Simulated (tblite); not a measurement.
# NiP2H2F6 (SMILES [H][Ni]([H])(<-[P](F)(F)F)<-[P](F)(F)F), step by step

We compute a structure relaxation (GFN2-xTB), then vibrational wavenumbers, then orbital energies, then energy and one-electron properties of NiP2H2F6. 

Program for the calculation: tblite 0.8.0.

7 further runs of the same task are left out: 7 set aside as unsound or not needed.

**1. The system as given**

The species is NiP2H2F6 (11 atoms), meant as a singlet with charge 0. As SMILES, `[H][Ni]([H])(<-[P](F)(F)F)<-[P](F)(F)F`. Geometry: a GFN2-xTB relaxation, a rough one for these elements and not checked as a minimum. The run starts from this shape.

Bond lengths: Ni1–P3 2.058 Å, P3–F4 1.575 Å, P3–F5 1.580 Å, P3–F6 1.579 Å, Ni1–P8 2.058 Å, P8–F9 1.579 Å, P8–F10 1.581 Å, P8–F11 1.575 Å, Ni1–H2 1.492 Å, Ni1–H7 1.493 Å. Some angles: Ni1–P3–F4 118.4°, Ni1–P3–F5 123.6°, Ni1–P3–F6 123.2°, F4–P3–F5 95.3°, F4–P3–F6 95.6°, F5–P3–F6 93.6°, P3–Ni1–P8 179.1°, Ni1–P8–F9 122.4°, Ni1–P8–F10 124.1°, Ni1–P8–F11 118.7°.

**2. A geometry optimisation at GFN2-xTB (run 1)**

Input file xtb_job.py:

```python
"""GFN2-xTB geometry optimisation with ASE"""
import json
import numpy as np
from ase.io.zmatrix import parse_zmatrix
from tblite.ase import TBLite
from ase.units import kcal, mol as mol_
from ase.units import Debye
from ase.optimize import BFGSLineSearch

atoms = parse_zmatrix("""
Ni
H 1 1.492203
P 1 2.058149 2 89.82895
F 3 1.57532 1 118.44566 2 -86.68155
F 3 1.580434 4 95.32687 1 133.0373
F 3 1.579276 4 95.63008 5 94.14862
H 1 1.492795 3 90.14934 4 93.30051
P 1 2.058001 2 90.96478 3 -179.69499
F 8 1.578987 1 122.4209 2 142.26262
F 8 1.581215 9 93.63429 7 156.11868
F 8 1.57529 9 95.81348 10 95.53577
""")
start = atoms.get_positions()

atoms.calc = TBLite(method="GFN2-xTB", accuracy=0.1, verbosity=0)
opt = BFGSLineSearch(atoms, trajectory="opt.traj", logfile="-")
done = opt.run(fmax=0.005, steps=500)
print("converged:", done, "after", opt.nsteps, "steps")
print(f"Potential energy: {atoms.get_potential_energy() / (kcal / mol_):.6f} kcal/mol")
print(f"Dipole: {np.linalg.norm(atoms.get_dipole_moment()) / Debye:.4f} D")
for a, q in zip(atoms, atoms.get_charges()):
    print(f"{a.symbol}{a.index + 1} {q:+.4f}")
print("Final positions (angstrom):")
for a in atoms:
    print(f"{a.symbol:<2} {a.x:12.6f} {a.y:12.6f} {a.z:12.6f}")
print(f"largest displacement {np.linalg.norm(atoms.positions - start, axis=1).max():.4f} angstrom")
json.dump(dict(energy=atoms.get_potential_energy(), forces=atoms.get_forces().tolist(), dipole=atoms.get_dipole_moment().tolist(), charges=atoms.get_charges().tolist(),
               symbols=atoms.get_chemical_symbols(), start=start.tolist(), final=atoms.positions.tolist(), success=bool(done)), open("results.json", "w"))
```

Run with:

```bash
$ python xtb_job.py
```

Output:

```text
Step[ FC]     Time          Energy          fmax
BFGSLineSearch:    0[  0] hh:mm:ss    -1076.705703       0.0161
BFGSLineSearch:    1[  2] hh:mm:ss    -1076.705712       0.0060
BFGSLineSearch:    2[  3] hh:mm:ss    -1076.705722       0.0117
BFGSLineSearch:    3[  5] hh:mm:ss    -1076.705732       0.0055
BFGSLineSearch:    4[  6] hh:mm:ss    -1076.705747       0.0060
BFGSLineSearch:    5[  8] hh:mm:ss    -1076.705756       0.0108
BFGSLineSearch:    6[  9] hh:mm:ss    -1076.705771       0.0168
BFGSLineSearch:    7[ 11] hh:mm:ss    -1076.705786       0.0179
BFGSLineSearch:    8[ 13] hh:mm:ss    -1076.705808       0.0180
BFGSLineSearch:    9[ 14] hh:mm:ss    -1076.705840       0.0150
BFGSLineSearch:   10[ 15] hh:mm:ss    -1076.705873       0.0229
BFGSLineSearch:   11[ 17] hh:mm:ss    -1076.705890       0.0155
BFGSLineSearch:   12[ 18] hh:mm:ss    -1076.705928       0.0093
BFGSLineSearch:   13[ 20] hh:mm:ss    -1076.706040       0.0298
BFGSLineSearch:   14[ 22] hh:mm:ss    -1076.706189       0.0149
BFGSLineSearch:   15[ 23] hh:mm:ss    -1076.706235       0.0148
BFGSLineSearch:   16[ 25] hh:mm:ss    -1076.706269       0.0195
BFGSLineSearch:   17[ 27] hh:mm:ss    -1076.706777       0.0319
BFGSLineSearch:   18[ 28] hh:mm:ss    -1076.707069       0.0487
BFGSLineSearch:   19[ 29] hh:mm:ss    -1076.707664       0.0431
BFGSLineSearch:   20[ 32] hh:mm:ss    -1076.708514       0.0466
BFGSLineSearch:   21[ 34] hh:mm:ss    -1076.709058       0.0210
BFGSLineSearch:   22[ 35] hh:mm:ss    -1076.709213       0.0191
BFGSLineSearch:   23[ 37] hh:mm:ss    -1076.709301       0.0124
BFGSLineSearch:   24[ 39] hh:mm:ss    -1076.709430       0.0183
BFGSLineSearch:   25[ 40] hh:mm:ss    -1076.709494       0.0126
BFGSLineSearch:   26[ 42] hh:mm:ss    -1076.709575       0.0245
BFGSLineSearch:   27[ 44] hh:mm:ss    -1076.709831       0.0099
BFGSLineSearch:   28[ 45] hh:mm:ss    -1076.709930       0.0099
BFGSLineSearch:   29[ 47] hh:mm:ss    -1076.710011       0.0123
BFGSLineSearch:   30[ 49] hh:mm:ss    -1076.710088       0.0075
BFGSLineSearch:   31[ 50] hh:mm:ss    -1076.710101       0.0040
converged: True after 31 steps
Potential energy: -24829.524975 kcal/mol
Dipole: 0.0457 D
Ni1 -0.6737
H2 -0.0040
P3 +0.9064
F4 -0.1866
F5 -0.1916
F6 -0.1872
H7 -0.0043
P8 +0.9063
F9 -0.1865
F10 -0.1917
F11 -0.1872
Final positions (angstrom):
Ni    -0.012057     0.000302    -0.004935
H      1.412698     0.045378     0.436434
P     -0.005011     2.057612     0.013806
F      0.215489     2.826416     1.372246
F     -1.214240     2.968216    -0.444973
F      1.064725     2.867208    -0.815379
H     -1.440286    -0.044710    -0.436651
P     -0.024356    -2.057076    -0.009278
F     -0.969062    -2.835454     0.983892
F      1.234263    -2.969695     0.282713
F     -0.442745    -2.855250    -1.303483
largest displacement 0.4459 angstrom
```

Wall time 1.1 s (1 thread of Arm Neoverse V1, shared host).

The path in brief:

```
step  energy from the first frame kept (eV)  largest force (eV/Å)
   0                                 0.0000                0.0161
   2                                 0.0000                0.0117
   4                                 0.0000                0.0060
   6                                -0.0001                0.0168
   8                                -0.0001                0.0180
  10                                -0.0002                0.0229
  12                                -0.0002                0.0093
  14                                -0.0005                0.0149
  16                                -0.0006                0.0195
  18                                -0.0014                0.0487
  20                                -0.0028                0.0466
  22                                -0.0035                0.0191
  24                                -0.0037                0.0183
  26                                -0.0039                0.0245
  28                                -0.0042                0.0099
  30                                -0.0044                0.0075
  31                                -0.0044                0.0040
```

After the run. Bond lengths: Ni1–P3 2.057 Å, P3–F4 1.576 Å, P3–F5 1.582 Å, P3–F6 1.577 Å, Ni1–P8 2.057 Å, P8–F9 1.576 Å, P8–F10 1.582 Å, P8–F11 1.577 Å, Ni1–H2 1.492 Å, Ni1–H7 1.493 Å. Some angles: Ni1–P3–F4 119.7°, Ni1–P3–F5 124.8°, Ni1–P3–F6 120.7°, F4–P3–F5 94.4°, F4–P3–F6 96.2°, F5–P3–F6 94.0°, P3–Ni1–P8 179.6°, Ni1–P8–F9 119.7°, Ni1–P8–F10 124.9°, Ni1–P8–F11 120.6°.

**3. Vibrational wavenumbers at GFN2-xTB (run 2)**

Input file input.xyz:

```xyz
11

Ni    -0.012057     0.000302    -0.004935
H      1.412698     0.045378     0.436434
P     -0.005011     2.057612     0.013806
F      0.215489     2.826416     1.372246
F     -1.214240     2.968216    -0.444973
F      1.064725     2.867208    -0.815379
H     -1.440286    -0.044710    -0.436651
P     -0.024356    -2.057076    -0.009278
F     -0.969062    -2.835454     0.983892
F      1.234263    -2.969695     0.282713
F     -0.442745    -2.855250    -1.303483
```

Input file script.py:

```python
"""GFN2-xTB harmonic vibrations with ASE"""
import json
import numpy as np
from ase.io import read
from tblite.ase import TBLite
from ase.units import kcal, mol as mol_
from ase.units import Debye
from ase.vibrations import Infrared
from ase.thermochemistry import IdealGasThermo

mol = read("input.xyz")
start = mol.get_positions()

mol.calc = TBLite(method="GFN2-xTB", multiplicity=1, accuracy=0.1, verbosity=0)
print(f"Potential energy: {mol.get_potential_energy() / (kcal / mol_):.6f} kcal/mol")
print(f"Dipole: {np.linalg.norm(mol.get_dipole_moment()) / Debye:.4f} D")
for a, q in zip(mol, mol.get_charges()):
    print(f"{a.symbol}{a.index + 1} {q:+.4f}")
vib = Infrared(mol, delta=0.005, nfree=2)
vib.run()
vib.summary()
nvib = 3 * len(mol) - 6
keep = np.sort(np.argsort(np.abs(vib.get_energies()))[-nvib:])  # drop translations and rotations, keep imaginary modes
hnu = vib.get_energies()[keep]
thermo = IdealGasThermo(vib_energies=hnu, potentialenergy=mol.get_potential_energy(), atoms=mol, geometry="nonlinear",
                        symmetrynumber=1, spin=0.0, ignore_imag_modes=True)
G = thermo.get_gibbs_energy(temperature=273.15, pressure=101325.0)
H, S = thermo.get_enthalpy(273.15, verbose=False), thermo.get_entropy(273.15, 101325.0, verbose=False)
json.dump(dict(energy=mol.get_potential_energy(), forces=mol.get_forces().tolist(), dipole=mol.get_dipole_moment().tolist(), charges=mol.get_charges().tolist(),
               symbols=mol.get_chemical_symbols(), start=start.tolist(), final=mol.positions.tolist(), hnu=[[e.real, e.imag] for e in hnu], G=G, H=H, S=S, zpe=thermo.get_ZPE_correction(), intensities=vib.intensities[keep].tolist()), open("results.json", "w"))
```

Run with:

```bash
$ python script.py
```

Output:

```text
Potential energy: -24829.524975 kcal/mol
Dipole: 0.0457 D
Ni1 -0.6737
H2 -0.0040
P3 +0.9064
F4 -0.1866
F5 -0.1916
F6 -0.1872
H7 -0.0043
P8 +0.9063
F9 -0.1865
F10 -0.1917
F11 -0.1872
-------------------------------------
 Mode    Frequency        Intensity
  #    meV     cm^-1   (D/Å)^2 amu^-1
-------------------------------------
  0    0.6i      5.2i     0.0000
  1    0.3i      2.1i     0.0000
  2    0.2i      1.8i     0.0000
  3    0.0i      0.0i     0.0000
  4    0.0i      0.0i     0.0000
  5    0.0       0.0      0.0000
  6    1.1       9.1      0.0016
  7    5.1      40.8      0.0231
  8    6.5      52.4      0.0065
  9    8.3      67.0      0.0044
 10   17.5     140.8      0.0001
 11   19.1     154.0      0.0000
 12   23.0     185.4      0.0355
 13   23.4     188.4      0.0016
 14   26.7     215.2      0.7511
 15   38.3     308.8      0.0001
 16   39.4     317.7      1.4932
 17   40.0     322.8      0.0923
 18   40.2     324.6      0.5182
 19   41.7     336.7      0.9911
 20   57.5     463.8      0.0001
 21   60.1     484.5      3.6218
 22   91.6     738.7      0.0002
 23   93.8     756.5     10.8087
 24   94.3     760.9      0.4012
 25   94.8     764.9      0.0175
 26   96.3     776.5     10.6560
 27   97.5     786.4      0.0026
 28  102.6     827.4     18.9601
 29  104.4     842.0      0.0039
 30  108.6     876.1      0.0238
 31  159.1    1283.6     15.1653
 32  170.6    1376.3      0.0015
-------------------------------------
Zero-point energy: 0.831 eV
Static dipole moment: 0.046 D
Maximum force on atom in `equilibrium`: 0.0040 eV/Å

Enthalpy components at T = 273.15 K:
===============================
Enthalpy components at T = 273.15 K:
===============================
E_pot              -1076.710 eV
E_ZPE                  0.831 eV
Cv_trans (0->T)        0.035 eV
Cv_rot (0->T)          0.035 eV
Cv_vib (0->T)          0.225 eV
-------------------------------
U                  -1075.583 eV
===============================
(C_v -> C_p)           0.024 eV
-------------------------------
H                  -1075.560 eV
===============================

Entropy components at T = 273.15 K and P = 101325.0 Pa:
=================================================
{"":15s}{"S":13s}     {"T*S:13s}
S_trans (1 bar)    0.0018159 eV/K        0.496 eV
S_rot              0.0013409 eV/K        0.366 eV
S_elec             0.0000000 eV/K        0.000 eV
S_vib              0.0017929 eV/K        0.490 eV
S (1 bar -> P)    -0.0000011 eV/K       -0.000 eV
-------------------------------------------------
S                  0.0049486 eV/K        1.352 eV
=================================================

Free energy components at T = 273.15 K and P = 101325.0 Pa:
=======================
    H      -1075.560 eV
 -T*S         -1.352 eV
-----------------------
    G      -1076.912 eV
=======================
```

Wall time 2 s (1 thread of Arm Neoverse V1, shared host).

(Part 1 of 2 ends here.)
